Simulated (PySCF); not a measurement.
# HgI2: changing the method

Starting from one script, swap the method and compare what comes out for HgI2.

Method: method and basis as typed in the scripts; program: PySCF 2.14.0.

2 further runs of the same task are left out: 2 that didn't finish.

### 1 The starting structure

HgI2: 3 atoms, charge 0, spin multiplicity 1.

Bond lengths: Hg1–I2 2.635 Å, Hg1–I3 2.635 Å. Angles: I2–Hg1–I3 180.0°.

### 2 The run that the others are compared with

input.py

```python
from pyscf import gto, scf, mp

mol = gto.M(
    atom='Hg 0 0 0; I 0 0 2.6346; I 0 0 -2.6346',
    basis='def2-svp',
    ecp={'Hg': 'def2-svp', 'I': 'def2-svp'},
    charge=0,
    spin=0,
    verbose=4,
)
mf = scf.RHF(mol)
mf.kernel()
mp.MP2(mf).kernel()
mf.dip_moment()
print('orbital energies (hartree):', mf.mo_energy[..., max(0, mol.nelec[1]-3):mol.nelec[0]+3].round(4))
```

On the command line:

```
> OMP_NUM_THREADS=1 python input.py
```

Standard output (excerpt; [...] marks lines left out):

```text
[lines on the frontier levels of each cycle are left out]
PySCF version 2.14.0

[INPUT] verbose = 4
[INPUT] num. atoms = 3
[INPUT] num. electrons = 70
[INPUT] charge = 0
[INPUT] spin (= nelec alpha-beta = 2S) = 0
[INPUT] symmetry False subgroup None
[INPUT] Mole.unit = angstrom
[INPUT] Symbol           X                Y                Z      unit          X                Y                Z       unit  Magmom
[INPUT]  1 Hg     0.000000000000   0.000000000000   0.000000000000 AA    0.000000000000   0.000000000000   0.000000000000 Bohr   0.0
[INPUT]  2 I      0.000000000000   0.000000000000   2.634600000000 AA    0.000000000000   0.000000000000   4.978672447779 Bohr   0.0
[INPUT]  3 I      0.000000000000   0.000000000000  -2.634600000000 AA    0.000000000000   0.000000000000  -4.978672447779 Bohr   0.0

nuclear repulsion = 263.624493028353
number of shells = 32
number of NR pGTOs = 179
number of NR cGTOs = 84
basis = def2-svp
ecp = {'Hg': 'def2-svp', 'I': 'def2-svp'}

******** <class 'pyscf.scf.hf.RHF'> ********
method = RHF
initial guess = minao
damping factor = 0
level_shift factor = 0
DIIS = <class 'pyscf.scf.diis.CDIIS'>
diis_start_cycle = 1
diis_space = 8
diis_damp = 0
SCF conv_tol = 1e-09
SCF conv_tol_grad = None
SCF max_cycles = 50
direct_scf = True
direct_scf_tol = 1e-13
Set gradient conv threshold to 3.16228e-05
Initial guess from minao.
init E= -668.598325363256
cycle= 1 E= -744.116256973845  delta_E= -75.5  |g|= 3.09  |ddm|= 19.9
cycle= 2 E= -745.747259216423  delta_E= -1.63  |g|=  1.1  |ddm|= 6.87
cycle= 3 E= -745.915217604607  delta_E= -0.168  |g|= 0.0498  |ddm|= 1.27
cycle= 4 E= -745.916184430553  delta_E= -0.000967  |g|= 0.0228  |ddm|= 0.125
cycle= 5 E= -745.916323288577  delta_E= -0.000139  |g|= 0.00617  |ddm|= 0.0388
cycle= 6 E= -745.916351175034  delta_E= -2.79e-05  |g|= 0.00124  |ddm|= 0.0215
cycle= 7 E= -745.916352390037  delta_E= -1.22e-06  |g|= 0.00028  |ddm|= 0.005
cycle= 8 E= -745.916352436424  delta_E= -4.64e-08  |g|= 6.07e-05  |ddm|= 0.000833
cycle= 9 E= -745.916352438933  delta_E= -2.51e-09  |g|= 9.67e-06  |ddm|= 0.000207
cycle= 10 E= -745.916352439006  delta_E= -7.34e-11  |g|= 1.34e-06  |ddm|= 3.48e-05
Extra cycle  E= -745.916352439008  delta_E= -1.82e-12  |g|= 4.89e-07  |ddm|= 3.57e-06
converged SCF energy = -745.916352439008

******** <class 'pyscf.mp.mp2.RMP2'> ********
nocc = 35, nmo = 84
E(RMP2) = -746.543266923189  E_corr = -0.626914484181079
E(SCS-RMP2) = -746.481845206946  E_corr = -0.565492767937982
E_corr(same-spin) = -0.215543784322285
E_corr(oppo-spin) = -0.411370699858795
Dipole moment(X, Y, Z, Debye):  0.00000,  0.00000, -0.00000
orbital energies (hartree): [-0.3866 -0.3719 -0.3719  0.0057  0.0611  0.0611]
```

It took 4 s on 1 thread of Arm Neoverse N1, shared host; peak memory 0.23 GiB.

Base result: E(SCF) = -745.916352 Eh, 10 cycles, E(MP2) − E(SCF) = -0.62691 Eh, μ = 0.00 D (of the SCF density).

### 3 Geometry optimisation

Edit 1 changes step after the SCF: mp2 → optimize.

input.py

```python
from pyscf import gto, scf
from pyscf.geomopt.geometric_solver import optimize

mol = gto.M(
    atom='Hg 0 0 0; I 0 0 2.6346; I 0 0 -2.6346',
    basis='def2-svp',
    ecp={'Hg': 'def2-svp', 'I': 'def2-svp'},
    charge=0,
    spin=0,
    verbose=4,
)
mf = scf.RHF(mol)
mf.kernel()
mol_eq = optimize(mf, maxsteps=30)
print('optimised geometry (angstrom)')
print(mol_eq.tostring('raw'))
print('orbital energies (hartree):', mf.mo_energy[..., max(0, mol.nelec[1]-3):mol.nelec[0]+3].round(4))
```

On the command line:

```
> OMP_NUM_THREADS=1 python input.py
```

Standard output:

```text
[... 37 set-up lines left out, the same as in an earlier log ...]
init E= -668.598325363256
  HOMO = -1.68342825817856  LUMO = -1.44751600888133  gap/eV = 6.41950
cycle= 1 E= -744.116256973845  delta_E= -75.5  |g|= 3.09  |ddm|= 19.9
  HOMO = -0.134946308916162  LUMO = 0.131642761864053  gap/eV = 7.25426
cycle= 2 E= -745.747259216423  delta_E= -1.63  |g|=  1.1  |ddm|= 6.87
  HOMO = -0.362478774918635  LUMO = 0.00146374365525848  gap/eV = 9.90338
cycle= 3 E= -745.915217604607  delta_E= -0.168  |g|= 0.0498  |ddm|= 1.27
  HOMO = -0.37180997450451  LUMO = 0.00688310669349601  gap/eV = 10.30476
cycle= 4 E= -745.916184430553  delta_E= -0.000967  |g|= 0.0228  |ddm|= 0.125
  HOMO = -0.371694283681209  LUMO = 0.00502965389378929  gap/eV = 10.25118
cycle= 5 E= -745.916323288577  delta_E= -0.000139  |g|= 0.00617  |ddm|= 0.0388
  HOMO = -0.372060091944226  LUMO = 0.00551027868703002  gap/eV = 10.27421
cycle= 6 E= -745.916351175034  delta_E= -2.79e-05  |g|= 0.00124  |ddm|= 0.0215
  HOMO = -0.371960702718524  LUMO = 0.0056632838266939  gap/eV = 10.27567
cycle= 7 E= -745.916352390037  delta_E= -1.22e-06  |g|= 0.00028  |ddm|= 0.005
  HOMO = -0.371943572068473  LUMO = 0.00571557184082483  gap/eV = 10.27663
cycle= 8 E= -745.916352436424  delta_E= -4.64e-08  |g|= 6.07e-05  |ddm|= 0.000833
  HOMO = -0.371947815252783  LUMO = 0.00570501127653866  gap/eV = 10.27646
cycle= 9 E= -745.916352438933  delta_E= -2.51e-09  |g|= 9.67e-06  |ddm|= 0.000207
  HOMO = -0.371947504522152  LUMO = 0.00570506493428713  gap/eV = 10.27645
cycle= 10 E= -745.916352439006  delta_E= -7.34e-11  |g|= 1.34e-06  |ddm|= 3.48e-05
  HOMO = -0.371947651397555  LUMO = 0.00570494271462074  gap/eV = 10.27645
Extra cycle  E= -745.916352439008  delta_E= -1.82e-12  |g|= 4.89e-07  |ddm|= 3.57e-06
converged SCF energy = -745.916352439008
Create scanner for <class 'pyscf.grad.rhf.Gradients'>
Create scanner for <class 'pyscf.scf.hf.RHF'>
input.py

Current date and time:

#|     Arguments passed to driver run_optimizer():      |#
logIni                    <dir>
maxiter                   30
----------------------------------------------------------
Custom engine selected.
Bonds will be generated from interatomic distances less than 1.20 times sum of covalent radii
9 internal coordinates being used (instead of 9 Cartesians)
Internal coordinate system (atoms numbered from 1):
Distance 1-2
Distance 1-3
LinearAngleX 2-1-3
LinearAngleY 2-1-3
Translation-X 1-3
Translation-Y 1-3
Translation-Z 1-3
Rotation-A 1-3
Rotation-B 1-3
Rotation-C 1-3
> ===== Optimization Info: ====
> Job type: Energy minimization
> Maximum number of optimization cycles: 30
> Initial / maximum trust radius (Angstrom): 0.100 / 0.300
> Convergence Criteria:
> Will converge when all 5 criteria are reached:
>  |Delta-E| < 1.00e-06
>  RMS-Grad  < 3.00e-04
>  Max-Grad  < 4.50e-04
>  RMS-Disp  < 1.20e-03
>  Max-Disp  < 1.80e-03
> === End Optimization Info ===

Geometry optimization cycle 1
Cartesian coordinates (Angstrom)
 Atom        New coordinates             dX        dY        dZ
  Hg   0.000000   0.000000   0.000000    0.000000  0.000000  0.000000
   I   0.000000   0.000000   2.634600    0.000000  0.000000  0.000000
   I   0.000000   0.000000  -2.634600    0.000000  0.000000  0.000000

WARN: Mole.unit (angstrom) is changed to Bohr

New geometry
   1 Hg     0.000000000000   0.000000000000   0.000000000000 AA    0.000000000000   0.000000000000   0.000000000000 Bohr
   2 I      0.000000000000   0.000000000000   2.634600000000 AA    0.000000000000   0.000000000000   4.978672447779 Bohr
   3 I      0.000000000000   0.000000000000  -2.634600000000 AA    0.000000000000   0.000000000000  -4.978672447779 Bohr

******** <class 'pyscf.scf.hf.RHF_Scanner'> ********
method = RHF_Scanner
initial guess = minao
damping factor = 0
level_shift factor = 0
DIIS = <class 'pyscf.scf.diis.CDIIS'>
diis_start_cycle = 1
diis_space = 8
diis_damp = 0
SCF conv_tol = 1e-09
SCF conv_tol_grad = None
SCF max_cycles = 50
direct_scf = True
direct_scf_tol = 1e-13
Set gradient conv threshold to 3.16228e-05
init E= -745.916352439008
  HOMO = -0.371947637183811  LUMO = 0.00570491206665036  gap/eV = 10.27645
cycle= 1 E= -745.916352439007  delta_E= 4.55e-13  |g|= 1.89e-07  |ddm|= 1.21e-06
  HOMO = -0.371947648084919  LUMO = 0.00570490651457156  gap/eV = 10.27645
Extra cycle  E= -745.916352439005  delta_E= 2.27e-12  |g|= 8.57e-08  |ddm|= 5.39e-07
converged SCF energy = -745.916352439005

******** <class 'pyscf.grad.rhf.Gradients_Scanner'> for <class 'pyscf.scf.hf.RHF_Scanner'> ********
unit = Eh/Bohr
--------------- RHF_Scanner gradients ---------------
         x                y                z
0 Hg    -0.0000000000     0.0000000000     0.0000000000
1 I     0.0000000000    -0.0000000000     0.0003368758
2 I     0.0000000000     0.0000000000    -0.0003368758
----------------------------------------------
cycle 1: E = -745.916352439  dE = -745.916  norm(grad) = 0.000476414
Step    0 : Gradient = 2.751e-04/3.369e-04 (rms/max) Energy = -745.9163524390
Hessian Eigenvalues: 5.00000e-02 5.00000e-02 5.00000e-02 ... 7.03184e-02 2.50000e-01 2.50000e-01

Geometry optimization cycle 2
Cartesian coordinates (Angstrom)
 Atom        New coordinates             dX        dY        dZ
  Hg   0.000000  -0.000000  -0.000000    0.000000 -0.000000 -0.000000
   I  -0.000000   0.000000   2.632065   -0.000000  0.000000 -0.002535
   I   0.000000  -0.000000  -2.632065    0.000000 -0.000000  0.002535
New geometry
   1 Hg     0.000000000000  -0.000000000000  -0.000000000000 AA    0.000000000000  -0.000000000000  -0.000000000000 Bohr
   2 I     -0.000000000000   0.000000000000   2.632064860233 AA   -0.000000000000   0.000000000000   4.973881727932 Bohr
   3 I      0.000000000000  -0.000000000000  -2.632064860233 AA    0.000000000000  -0.000000000000  -4.973881727932 Bohr

******** <class 'pyscf.scf.hf.RHF_Scanner'> ********
method = RHF_Scanner
initial guess = minao
damping factor = 0
level_shift factor = 0
DIIS = <class 'pyscf.scf.diis.CDIIS'>
diis_start_cycle = 1
diis_space = 8
diis_damp = 0
SCF conv_tol = 1e-09
SCF conv_tol_grad = None
SCF max_cycles = 50
direct_scf = True
direct_scf_tol = 1e-13
Set gradient conv threshold to 3.16228e-05
init E= -745.917375557827
  HOMO = -0.371723605687276  LUMO = 0.00655617065690794  gap/eV = 10.29352
cycle= 1 E= -745.916352949492  delta_E= 0.00102  |g|= 0.000511  |ddm|= 0.00357
  HOMO = -0.371962699738581  LUMO = 0.00624594251990018  gap/eV = 10.29158
cycle= 2 E= -745.916353051635  delta_E= -1.02e-07  |g|= 0.000228  |ddm|= 0.00134
  HOMO = -0.371944806565038  LUMO = 0.00629464569383931  gap/eV = 10.29242
cycle= 3 E= -745.91635306968  delta_E= -1.8e-08  |g|= 6.42e-05  |ddm|= 0.000353
  HOMO = -0.3719386977032  LUMO = 0.00629616473513828  gap/eV = 10.29229
cycle= 4 E= -745.916353071753  delta_E= -2.07e-09  |g|= 1.97e-05  |ddm|= 0.000184
  HOMO = -0.371939896610909  LUMO = 0.00629599333267539  gap/eV = 10.29232
cycle= 5 E= -745.916353072036  delta_E= -2.83e-10  |g|= 4.29e-06  |ddm|= 6.66e-05
  HOMO = -0.371940095558121  LUMO = 0.0062957985410339  gap/eV = 10.29232
Extra cycle  E= -745.91635307205  delta_E= -1.36e-11  |g|= 1.76e-06  |ddm|= 1.06e-05
converged SCF energy = -745.91635307205

******** <class 'pyscf.grad.rhf.Gradients_Scanner'> for <class 'pyscf.scf.hf.RHF_Scanner'> ********
unit = Eh/Bohr
--------------- RHF_Scanner gradients ---------------
         x                y                z
0 Hg     0.0000000000     0.0000000000    -0.0000000000
1 I     0.0000000000    -0.0000000000    -0.0002058206
2 I    -0.0000000000    -0.0000000000     0.0002058206
----------------------------------------------
cycle 2: E = -745.916353072  dE = -6.33045e-07  norm(grad) = 0.000291074
Step    1 : Displace = 2.070e-03/2.535e-03 (rms/max) Trust = 1.000e-01 (=) Grad = 1.681e-04/2.058e-04 (rms/max) E (change) = -745.9163530720 (-6.330e-07) Quality = 0.392
Hessian Eigenvalues: 5.00000e-02 5.00000e-02 5.00000e-02 ... 1.13281e-01 2.50000e-01 2.50000e-01

Geometry optimization cycle 3
Cartesian coordinates (Angstrom)
 Atom        New coordinates             dX        dY        dZ
  Hg  -0.000000  -0.000000  -0.000000   -0.000000 -0.000000 -0.000000
   I  -0.000000  -0.000000   2.633026   -0.000000 -0.000000  0.000961
   I   0.000000   0.000000  -2.633026    0.000000  0.000000 -0.000961
New geometry
   1 Hg    -0.000000000000  -0.000000000000  -0.000000000000 AA   -0.000000000000  -0.000000000000  -0.000000000000 Bohr
   2 I     -0.000000000000  -0.000000000000   2.633026325898 AA   -0.000000000000  -0.000000000000   4.975698634717 Bohr
   3 I      0.000000000000   0.000000000000  -2.633026325898 AA    0.000000000000   0.000000000000  -4.975698634717 Bohr

******** <class 'pyscf.scf.hf.RHF_Scanner'> ********
method = RHF_Scanner
initial guess = minao
damping factor = 0
level_shift factor = 0
DIIS = <class 'pyscf.scf.diis.CDIIS'>
diis_start_cycle = 1
diis_space = 8
diis_damp = 0
SCF conv_tol = 1e-09
SCF conv_tol_grad = None
SCF max_cycles = 50
direct_scf = True
direct_scf_tol = 1e-13
Set gradient conv threshold to 3.16228e-05
init E= -745.915966892856
  HOMO = -0.3720251058195  LUMO = 0.00597287568196148  gap/eV = 10.28585
cycle= 1 E= -745.916353426666  delta_E= -0.000387  |g|= 0.000193  |ddm|= 0.00135
  HOMO = -0.371934455607217  LUMO = 0.00609052542052613  gap/eV = 10.28658
cycle= 2 E= -745.91635344127  delta_E= -1.46e-08  |g|= 8.62e-05  |ddm|= 0.000508
  HOMO = -0.371941226558301  LUMO = 0.00607211294946719  gap/eV = 10.28627
cycle= 3 E= -745.916353443839  delta_E= -2.57e-09  |g|= 2.42e-05  |ddm|= 0.000133
  HOMO = -0.371943532099249  LUMO = 0.00607155566058815  gap/eV = 10.28631
cycle= 4 E= -745.916353444135  delta_E= -2.96e-10  |g|= 7.43e-06  |ddm|= 6.93e-05
  HOMO = -0.37194278911652  LUMO = 0.00607179236544564  gap/eV = 10.28630
Extra cycle  E= -745.916353444168  delta_E= -3.3e-11  |g|= 3.47e-06  |ddm|= 1.87e-05
converged SCF energy = -745.916353444168

******** <class 'pyscf.grad.rhf.Gradients_Scanner'> for <class 'pyscf.scf.hf.RHF_Scanner'> ********
unit = Eh/Bohr
--------------- RHF_Scanner gradients ---------------
         x                y                z
0 Hg    -0.0000000000    -0.0000000000     0.0000000000
1 I     0.0000000000     0.0000000000     0.0000010302
2 I     0.0000000000     0.0000000000    -0.0000010302
----------------------------------------------
cycle 3: E = -745.916353444  dE = -3.72118e-07  norm(grad) = 1.45697e-06
Step    2 : Displace = 7.850e-04/9.615e-04 (rms/max) Trust = 1.000e-01 (=) Grad = 8.412e-07/1.030e-06 (rms/max) E (change) = -745.9163534442 (-3.721e-07) Quality = 0.995
Hessian Eigenvalues: 5.00000e-02 5.00000e-02 5.00000e-02 ... 1.13281e-01 2.50000e-01 2.50000e-01
Converged! =D

    #| If this code has benefited your research, please support us by citing: |#
    #| Wang, L.-P.; Song, C.C. (2016) "Geometry optimization made simple with |#
    #| translation and rotation coordinates", J. Chem, Phys. 144, 214108.     |#
    #|                                     |#
optimised geometry (angstrom)
Hg         -0.00000000       -0.00000000       -0.00000000
I          -0.00000000       -0.00000000        2.63302633
I           0.00000000        0.00000000       -2.63302633
orbital energies (hartree): [-0.3866 -0.3719 -0.3719  0.0057  0.0611  0.0611]
```

Run time: 44 s. Hardware: 1 thread of Arm Neoverse N1, shared host.

Result: at the starting geometry E(SCF) = -745.916352 Eh (no change), 10 cycles; the optimisation lowers the energy by 0.000 eV.

Relaxation path:

```
step  energy from step 1 (hartree)
   1                      0.000000
   2                     -0.000001
   3                     -0.000001
```

Close pairs (by a distance rule), those that changed most:

| bond | before (Å) | after (Å) | change (Å) |
| --- | --- | --- | --- |
| Hg1–I2 | 2.635 | 2.633 | -0.002 |
| Hg1–I3 | 2.635 | 2.633 | -0.002 |

### 4 ROHF

Edit 2 changes SCF type: RHF → ROHF.

Edit input.py of step 2 so:

```diff
@@ -10,3 +10,3 @@
 )
-mf = scf.RHF(mol)
+mf = scf.ROHF(mol)
 mf.kernel()
```

On the command line:

```
> OMP_NUM_THREADS=1 python input.py
```

Standard output (excerpt; [...] marks lines left out):

```text
[lines on the frontier levels of each cycle are left out]
[... 21 set-up lines left out, the same as in an earlier log ...]
******** <class 'pyscf.scf.rohf.ROHF'> ********
method = ROHF
[... 12 set-up lines left out, the same as in an earlier log ...]
num. doubly occ = 35  num. singly occ = 0
[... 1 set-up line left out, the same as in an earlier log ...]
init E= -668.598325363256
cycle= 1 E= -744.116256973846  delta_E= -75.5  |g|= 3.09  |ddm|=   14
cycle= 2 E= -745.747259216424  delta_E= -1.63  |g|=  1.1  |ddm|= 4.86
cycle= 3 E= -745.915217604607  delta_E= -0.168  |g|= 0.0498  |ddm|= 0.895
cycle= 4 E= -745.916184430552  delta_E= -0.000967  |g|= 0.0228  |ddm|= 0.0885
cycle= 5 E= -745.916323288576  delta_E= -0.000139  |g|= 0.00617  |ddm|= 0.0274
cycle= 6 E= -745.916351175036  delta_E= -2.79e-05  |g|= 0.00124  |ddm|= 0.0152
cycle= 7 E= -745.916352390037  delta_E= -1.22e-06  |g|= 0.00028  |ddm|= 0.00353
cycle= 8 E= -745.916352436424  delta_E= -4.64e-08  |g|= 6.07e-05  |ddm|= 0.000589
cycle= 9 E= -745.916352438933  delta_E= -2.51e-09  |g|= 9.67e-06  |ddm|= 0.000146
cycle= 10 E= -745.916352439006  delta_E= -7.32e-11  |g|= 1.34e-06  |ddm|= 2.46e-05
Extra cycle  E= -745.916352439008  delta_E= -1.82e-12  |g|= 4.89e-07  |ddm|= 2.52e-06
converged SCF energy = -745.916352439008

WARN: RMP2 method does not support ROHF method. ROHF object is converted to UHF object and UMP2 method is called.

******** <class 'pyscf.mp.ump2.UMP2'> ********
nocc = (np.int64(35), np.int64(35)), nmo = (84, 84)
E(UMP2) = -746.543266923189  E_corr = -0.626914484181096
E(SCS-UMP2) = -746.481845206946  E_corr = -0.565492767937997
E_corr(same-spin) = -0.21554378432229
E_corr(oppo-spin) = -0.411370699858806
Dipole moment(X, Y, Z, Debye): -0.00000,  0.00000,  0.00000
orbital energies (hartree): [-0.3866 -0.3719 -0.3719  0.0057  0.0611  0.0611]
```

It took 5.8 s on 1 thread of Arm Neoverse N1, shared host.

Result: E(SCF) = -745.916352 Eh (no change), 10 cycles, E(MP2) − E(SCF) = -0.62691 Eh, μ = 0.00 D (of the SCF density).

### 5 SCF alone

Edit 3 changes step after the SCF: mp2 → none.

Edit input.py of step 2 so:

```diff
@@ -1,2 +1,2 @@
-from pyscf import gto, scf, mp
+from pyscf import gto, scf
 
@@ -12,3 +12,2 @@
 mf.kernel()
-mp.MP2(mf).kernel()
 mf.dip_moment()
```

On the command line:

```
> OMP_NUM_THREADS=1 python input.py
```

Standard output (excerpt; [...] marks lines left out):

```text
[lines on the frontier levels of each cycle are left out]
[... 37 set-up lines left out, the same as in an earlier log ...]
init E= -668.598325363256
cycle= 1 E= -744.116256973845  delta_E= -75.5  |g|= 3.09  |ddm|= 19.9
cycle= 2 E= -745.747259216423  delta_E= -1.63  |g|=  1.1  |ddm|= 6.87
cycle= 3 E= -745.915217604607  delta_E= -0.168  |g|= 0.0498  |ddm|= 1.27
cycle= 4 E= -745.916184430553  delta_E= -0.000967  |g|= 0.0228  |ddm|= 0.125
cycle= 5 E= -745.916323288577  delta_E= -0.000139  |g|= 0.00617  |ddm|= 0.0388
cycle= 6 E= -745.916351175034  delta_E= -2.79e-05  |g|= 0.00124  |ddm|= 0.0215
cycle= 7 E= -745.916352390037  delta_E= -1.22e-06  |g|= 0.00028  |ddm|= 0.005
cycle= 8 E= -745.916352436424  delta_E= -4.64e-08  |g|= 6.07e-05  |ddm|= 0.000833
cycle= 9 E= -745.916352438933  delta_E= -2.51e-09  |g|= 9.67e-06  |ddm|= 0.000207
cycle= 10 E= -745.916352439006  delta_E= -7.34e-11  |g|= 1.34e-06  |ddm|= 3.48e-05
Extra cycle  E= -745.916352439008  delta_E= -1.82e-12  |g|= 4.89e-07  |ddm|= 3.57e-06
converged SCF energy = -745.916352439008
Dipole moment(X, Y, Z, Debye):  0.00000,  0.00000, -0.00000
orbital energies (hartree): [-0.3866 -0.3719 -0.3719  0.0057  0.0611  0.0611]
```

Run time: 2.8 s. Hardware: 1 thread of Arm Neoverse N1, shared host.

This run: E(SCF) = -745.916352 Eh (no change), 10 cycles, μ = 0.00 D.

### 6 All runs together

```
                  run  E(SCF) (hartree)  from base (eV)  cycles  gap (eV)  SCF dipole (D)               after the SCF
                 base       -745.916352               0      10     10.28            0.00  MP2 correlation -17.059 eV
geometry optimisation       -745.916352          0.0000      10     10.28             n/a                    0.000 eV
                 ROHF       -745.916352          0.0000      10       n/a            0.00  MP2 correlation -17.059 eV
            SCF alone       -745.916352          0.0000      10     10.28            0.00                         n/a
```

SCF columns refer to the geometry typed in the script.

Wall time on 1 thread of Arm Neoverse N1, shared host, start-up included: base 4 s; geometry optimisation 44 s; ROHF 5.8 s; SCF alone 2.8 s.

**Reading.** No change of the SCF energy comes from ROHF. The dearest run is “geometry optimisation”, at 44 s against 4 s.
